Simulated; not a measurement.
# MoW3Se8: the cost of one run

Method: DFT PBE, scalar-relativistic, plane waves, PAW.

2 further runs of the same task are left out: 1 that didn't finish, 1 set aside as unsound or not needed.

## (1) The structure to begin with

The structure is hexagonal, space group P-6m2 (No. 187). Conventional cell: a = 3.321 Å, b = 3.321 Å, c = 30.442 Å, α = 90.00°, β = 90.00°, γ = 120.00°. Mo (site symmetry -6m2) is surrounded by 6 Se at 2.54 Å. W (site symmetry -6m2) has 6 Se at 2.55 Å as nearest neighbours. W (site symmetry 3m) is surrounded by 6 Se at 2.55 Å. Se (site symmetry 3m) has 3 Mo at 2.54 Å as nearest neighbours. Se (site symmetry 3m) is surrounded by 3 W at 2.55 Å.

Structure file:

```
CELL_PARAMETERS angstrom
3.32069 0.00000 0.00000
-1.66034 2.87580 0.00000
0.00000 0.00000 30.44177
ATOMIC_POSITIONS crystal
Mo 0.66667 0.33333 0.00000
W 0.66667 0.33333 0.50000
W 0.33333 0.66667 0.75025
W 0.33333 0.66667 0.24975
Se 0.33333 0.66667 0.05482
Se 0.33333 0.66667 0.55513
Se 0.66667 0.33333 0.80538
Se 0.66667 0.33333 0.30488
Se 0.33333 0.66667 0.94518
Se 0.33333 0.66667 0.44487
Se 0.66667 0.33333 0.69512
Se 0.66667 0.33333 0.19462
```

The cell was relaxed beforehand at this level, from a generated guess; it is a trial structure. At a tolerance of 0.02 Å it has space group P-6m2 (No. 187); it has 24.23 Å³/atom, an uncorrected energy of -0.59 eV/atom over the elements.

## (2) Static run: bands, density of states and charges

Contents of input.yaml:

```yaml
crystal:
  lattice:
    - [3.3206856142, 0.0, 0.0]
    - [-1.6603428071, 2.8757980999, 0.0]
    - [0.0, 0.0, 30.4417702202]
  atoms:
    - { symbol: Mo, position: [0.6666666667, 0.3333333333, 0.0] }
    - { symbol: W, position: [0.6666666667, 0.3333333333, 0.5] }
    - { symbol: W, position: [0.3333333333, 0.6666666667, 0.7502506852] }
    - { symbol: W, position: [0.3333333333, 0.6666666667, 0.2497493148] }
    - { symbol: Se, position: [0.3333333333, 0.6666666667, 0.054819293] }
    - { symbol: Se, position: [0.3333333333, 0.6666666667, 0.5551291515] }
    - { symbol: Se, position: [0.6666666667, 0.3333333333, 0.8053802684] }
    - { symbol: Se, position: [0.6666666667, 0.3333333333, 0.3048785971] }
    - { symbol: Se, position: [0.3333333333, 0.6666666667, 0.945180707] }
    - { symbol: Se, position: [0.3333333333, 0.6666666667, 0.4448708485] }
    - { symbol: Se, position: [0.6666666667, 0.3333333333, 0.6951214029] }
    - { symbol: Se, position: [0.6666666667, 0.3333333333, 0.1946197316] }
basis:
  ecutwfc: 420
kpoints:
  mp_grid: { grid: [12, 12, 1] }
  band_path:
    path:
      - [[0.0, 0.0, 0.0], [0.5, 0.0, 0.0], [0.33333333, 0.33333333, 0.0], [0.0, 0.0, 0.0], [0.0, 0.0, 0.5], [0.5, 0.0, 0.5], [0.33333333, 0.33333333, 0.5], [0.0, 0.0, 0.5]]
      - [[0.5, 0.0, 0.5], [0.5, 0.0, 0.0]]
      - [[0.33333333, 0.33333333, 0.5], [0.33333333, 0.33333333, 0.0]]
    npoints: 10
hamiltonian:
  xc: pbe
scf:
  occupations: { method: gaussian, width: 0.02 }
  n_extra_bands: 30
output:
  forces: true
  stress: true
  eigenvalues: true
  populations: true
  dos: { projected: true, de: 0.02, nscf_kmesh: { grid: [18, 18, 2] } }
  bader: false
  write_density: true
  write_potential: true
  elf: true
  volumetric_format: npy
```

Started as:

```
$ dft run input.yaml --threads 4 --pin off --max-ram 8192MiB --backend cpu --events-out ev --progress --plain --runs-dir out
```

**Question.** How long does this run take on 4 threads of Arm Neoverse V1, shared host, and how much memory does it need?

About 3.7 min, with a peak of 2.4 GiB.
